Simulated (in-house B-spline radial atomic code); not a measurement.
**Re⁶⁶⁺: excited configurations**

How much energy does it take to promote electrons of Re⁶⁶⁺ to other shells? Each configuration is solved by itself and compared with the reference.

Method: Dirac-Hartree-Fock, average of configuration, Fermi nucleus, basis-set limit. Code: in-house B-spline radial atomic code version 1.

### 1 The system

* element: rhenium (Z = 75)
* charge: +66
* electrons: 9
* configuration: [He] 2s2 2p5
* Hamiltonian: Dirac-Coulomb
* nucleus: Fermi, rms radius 5.370 fm

Outer shells as boxes (Hund's rule):

[He] 2s2 2p5
```
[He] core
2s [↑↓]
2p [↑↓][↑↓][↑ ]
```

The boxes draw the filling by Hund's rule, which heavy ions in jj coupling don't follow; these runs average over all states of the configuration.

The run's settings:

```ini
Z = 75
electrons = 9.0
configuration = [He] 2s2 2p5
hamiltonian = dirac
method = hf
spin_polarised = False
nucleus = fermi
rms_radius = 5.3698
mass_number = 187
atomic_mass = 186.955752217
speed_of_light = 137.035999084
```

From the earlier run of the reference: total energy -10798.942270 hartree. Levels, eight at most:

| orbital | occupation | energy (eV) | <r> (bohr) |
| --- | --- | --- | --- |
| 1s1/2 | 2 | -78448.8 | 0.01801 |
| 2s1/2 | 2 | -18402.1 | 0.07398 |
| 2p1/2 | 1.66667 | -17966.4 | 0.06105 |
| 2p3/2 | 3.33333 | -16454.2 | 0.06862 |

### 2 [He] 2s1 2p5 4d1

Settings: those of step 1 with these lines changed.

```diff
@@ -2,3 +2,3 @@
 electrons = 9.0
-configuration = [He] 2s2 2p5
+configuration = [He] 2s1 2p5 4d1
 hamiltonian = dirac
```

From the run's result record (rounded, not every field):

```text
status: converged
iterations: 7
energy [hartree]: {"total": -10266.1546346, "kinetic": 11946.4176987, "nuclear": -22708.5560086, "coulomb": 595.551637257, "exact_exchange": -99.5679619331}
breit [hartree]: {"gaunt": 12.57852, "retardation": -1.049872, "frequency_dependence": -0.2551725}
qed [hartree]: {"self_energy": 13.15239, "uehling": -2.554862, "wichmann_kroll": 0.1036223}
recoil [hartree]: 0.02285712
total_with_corrections [hartree]: -10244.1571484
orbitals [hartree, bohr; first row names the columns]:
  - ["name", "occ", "eps", "<r>"]
  - ["1s1/2", 2.0, -2894.7819, 0.018006]
  - ["2s1/2", 1.0, -684.28709, 0.073684]
  - ["2p1/2", 1.6667, -668.046, 0.060759]
  - ["2p3/2", 3.3333, -611.85501, 0.068294]
  - ["4d3/2", 0.4, -144.35724, 0.30205]
  - ["4d5/2", 0.6, -142.75088, 0.3063]
sum_r [bohr^k]: {"-1": 302.8098, "1": 0.7432099, "2": 0.1401795}
energy_minus_base [hartree]: 532.787635
energy_minus_base_with_corrections [hartree]: 531.184903
```

Run time: 0.54 s. Hardware: 1 thread, shared host.

energy_minus_base is the energy less that of the reference run.

### 3 Run with [He] 2s2 2p4 3d1

Settings: those of step 2 with these lines changed.

```diff
@@ -2,3 +2,3 @@
 electrons = 9.0
-configuration = [He] 2s1 2p5 4d1
+configuration = [He] 2s2 2p4 3d1
 hamiltonian = dirac
```

From the record:

```text
status: converged
iterations: 7
energy [hartree]: {"total": -10431.3646507, "kinetic": 12213.1242379, "nuclear": -23156.6558637, "coulomb": 616.297905772, "exact_exchange": -104.130930625}
breit [hartree]: {"gaunt": 12.33065, "retardation": -0.9608268, "frequency_dependence": -0.1942669}
qed [hartree]: {"self_energy": 13.9679, "uehling": -2.718235, "wichmann_kroll": 0.1100022}
recoil [hartree]: 0.02447789
total_with_corrections [hartree]: -10408.8049506
orbitals [hartree, bohr; first row names the columns]:
  - ["name", "occ", "eps", "<r>"]
  - ["1s1/2", 2.0, -2893.1009, 0.017996]
  - ["2s1/2", 2.0, -680.60049, 0.073735]
  - ["2p1/2", 1.3333, -666.45636, 0.060757]
  - ["2p3/2", 2.6667, -610.37334, 0.068278]
  - ["3d3/2", 0.4, -257.78616, 0.14878]
  - ["3d5/2", 0.6, -254.01635, 0.15223]
sum_r [bohr^k]: {"-1": 308.7865, "1": 0.5973948, "2": 0.06112413}
energy_minus_base [hartree]: 367.577619
energy_minus_base_with_corrections [hartree]: 366.537101
```

Run time: 0.53 s. Hardware: 1 thread, shared host.

Radial density 4πr²n(r) and radial functions P(r) = rR(r):

| r (bohr) | 4πr²n | 2p3/2 | 3d5/2 |
| --- | --- | --- | --- |
| 0.00114 | 9.845 | 0.0151 | 0.0000 |
| 0.00158 | 15.93 | 0.0279 | 0.0001 |
| 0.00218 | 24.96 | 0.0507 | 0.0003 |
| 0.00302 | 37.97 | 0.0919 | 0.0008 |
| 0.00417 | 54.81 | 0.1639 | 0.0020 |
| 0.00576 | 74.09 | 0.2876 | 0.0049 |
| 0.00796 | 91.57 | 0.4941 | 0.0121 |
| 0.0110 | 100.4 | 0.8231 | 0.0292 |
| 0.0152 | 95.05 | 1.3147 | 0.0685 |
| 0.0210 | 79.06 | 1.9816 | 0.1547 |
| 0.0290 | 68.43 | 2.7587 | 0.3312 |
| 0.0401 | 76.12 | 3.4489 | 0.6628 |
| 0.0554 | 87.00 | 3.7129 | 1.2022 |
| 0.0765 | 71.49 | 3.2604 | 1.9110 |
| 0.106 | 35.81 | 2.1520 | 2.5439 |
| 0.146 | 12.65 | 0.9764 | 2.6353 |
| 0.202 | 4.050 | 0.2569 | 1.9358 |
| 0.279 | 0.7628 | 0.0326 | 0.8845 |
| 0.386 | 0.04081 | 0.0015 | 0.2073 |
| 0.533 | 0.0003595 | 0.0000 | 0.0197 |

On the record's full grid the radial density has clear maxima near r = 0.011, 0.055 bohr.

X-ray form factor of the spherical density:

| sinθ/λ (1/Å) | f (electrons) |
| --- | --- |
| 0 | 9.000 |
| 0.1 | 8.995 |
| 0.2 | 8.982 |
| 0.3 | 8.960 |
| 0.4 | 8.929 |
| 0.6 | 8.841 |
| 0.8 | 8.721 |
| 1 | 8.572 |
| 1.4 | 8.201 |
| 1.8 | 7.755 |
| 2.5 | 6.884 |
| 4 | 5.055 |
| 6 | 3.237 |

### 4 Configuration [He] 2s2 2p4 5d1

Settings: those of step 3 with these lines changed.

```diff
@@ -2,3 +2,3 @@
 electrons = 9.0
-configuration = [He] 2s2 2p4 3d1
+configuration = [He] 2s2 2p4 5d1
 hamiltonian = dirac
```

From the record:

```text
status: converged
iterations: 7
energy [hartree]: {"total": -10267.4041769, "kinetic": 12045.6462355, "nuclear": -22787.9029985, "coulomb": 577.981147091, "exact_exchange": -103.128561091}
breit [hartree]: {"gaunt": 12.22312, "retardation": -0.9358857, "frequency_dependence": -0.1941314}
qed [hartree]: {"self_energy": 13.96833, "uehling": -2.718812, "wichmann_kroll": 0.1100251}
recoil [hartree]: 0.02435128
total_with_corrections [hartree]: -10244.9271733
orbitals [hartree, bohr; first row names the columns]:
  - ["name", "occ", "eps", "<r>"]
  - ["1s1/2", 2.0, -2898.037, 0.017996]
  - ["2s1/2", 2.0, -685.13296, 0.073672]
  - ["2p1/2", 1.3333, -671.10682, 0.0607]
  - ["2p3/2", 2.6667, -614.94136, 0.068201]
  - ["5d3/2", 0.4, -92.05649, 0.4998]
  - ["5d5/2", 0.6, -91.227334, 0.50497]
sum_r [bohr^k]: {"-1": 303.8698, "1": 0.9490394, "2": 0.3223929}
energy_minus_base [hartree]: 531.538093
energy_minus_base_with_corrections [hartree]: 530.414879
```

Wall time 0.58 s (1 thread, shared host).

### 5 Configuration [He] 2s1 2p5 5s1

Settings: those of step 4 with these lines changed.

```diff
@@ -2,3 +2,3 @@
 electrons = 9.0
-configuration = [He] 2s2 2p4 5d1
+configuration = [He] 2s1 2p5 5s1
 hamiltonian = dirac
```

From the record:

```text
status: converged
iterations: 12
energy [hartree]: {"total": -10220.1289991, "kinetic": 11908.2900615, "nuclear": -22611.6666738, "coulomb": 582.606772671, "exact_exchange": -99.359159523}
breit [hartree]: {"gaunt": 12.57392, "retardation": -1.043266, "frequency_dependence": -0.2545707}
qed [hartree]: {"self_energy": 13.20186, "uehling": -2.564385, "wichmann_kroll": 0.1039956}
recoil [hartree]: 0.02284916
total_with_corrections [hartree]: -10198.0886037
orbitals [hartree, bohr; first row names the columns]:
  - ["name", "occ", "eps", "<r>"]
  - ["1s1/2", 2.0, -2896.3658, 0.018006]
  - ["2s1/2", 1.0, -683.5219, 0.074658]
  - ["2p1/2", 1.6667, -669.64448, 0.060748]
  - ["2p3/2", 3.3333, -613.43982, 0.068278]
  - ["5s1/2", 1.0, -99.754385, 0.51402]
sum_r [bohr^k]: {"-1": 301.5181, "1": 0.9535275, "2": 0.3315182}
energy_minus_base [hartree]: 578.813271
energy_minus_base_with_corrections [hartree]: 577.253448
```

Wall time 0.6 s (1 thread, shared host).

### 6 Run with [He] 2s2 2p4 3p1

Settings: those of step 5 with these lines changed.

```diff
@@ -2,3 +2,3 @@
 electrons = 9.0
-configuration = [He] 2s1 2p5 5s1
+configuration = [He] 2s2 2p4 3p1
 hamiltonian = dirac
```

From the record:

```text
status: converged
iterations: 7
energy [hartree]: {"total": -10444.3707429, "kinetic": 12244.1651664, "nuclear": -23197.867378, "coulomb": 613.40578215, "exact_exchange": -104.074313457}
breit [hartree]: {"gaunt": 12.54204, "retardation": -0.9933474, "frequency_dependence": -0.2069211}
qed [hartree]: {"self_energy": 13.99506, "uehling": -2.71969, "wichmann_kroll": 0.1100809}
recoil [hartree]: 0.0243988
total_with_corrections [hartree]: -10421.6191257
orbitals [hartree, bohr; first row names the columns]:
  - ["name", "occ", "eps", "<r>"]
  - ["1s1/2", 2.0, -2892.89, 0.017998]
  - ["2s1/2", 2.0, -681.15503, 0.07374]
  - ["2p1/2", 1.3333, -666.96474, 0.060735]
  - ["2p3/2", 2.6667, -610.9253, 0.068245]
  - ["3p1/2", 0.33333, -278.85901, 0.16454]
  - ["3p3/2", 0.66667, -263.36351, 0.17548]
sum_r [bohr^k]: {"-1": 309.336, "1": 0.6182789, "2": 0.06917531}
energy_minus_base [hartree]: 354.571527
energy_minus_base_with_corrections [hartree]: 353.722926
```

It took 0.37 s on 1 thread, shared host.

### 7 The excitation energies

| net move | configuration | energy above the reference (eV) | with Breit, QED, recoil (eV) | largest <r> (bohr) |
| --- | --- | --- | --- | --- |
| 2p → 3p | [He] 2s2 2p4 3p1 | 9648.38 | 9625.29 | 0.175 |
| 2p → 3d | [He] 2s2 2p4 3d1 | 10002.3 | 9973.98 | 0.152 |
| 2p → 5d | [He] 2s2 2p4 5d1 | 14463.9 | 14433.3 | 0.505 |
| 2s → 4d | [He] 2s1 2p5 4d1 | 14497.9 | 14454.3 | 0.306 |
| 2s → 5s | [He] 2s1 2p5 5s1 | 15750.3 | 15707.9 | 0.514 |

Quantum defects of the promoted electron, δ = n − ζ/√(−2ε) with ζ = 67 and ε its orbital energy in hartree:

| promotion | δ |
| --- | --- |
| 2p → 3p | 0.109 |
| 2p → 3d | 0.036 |
| 2p → 5d | 0.049 |
| 2s → 4d | 0.044 |
| 2s → 5s | 0.257 |

The lowest of them is 2p → 3p at 9648.38 eV and the highest 2s → 5s at 15750.3 eV. Of those tabulated, the defect is largest for 5s (0.26) and least for 3d (0.04); at this charge much of the defect is relativistic. Two partly filled shells share a symmetry and can mix in the average, which may lower the energy, for: 2p → 3p; 2s → 5s. These are averages over configurations, without correlation, not spectroscopic levels.
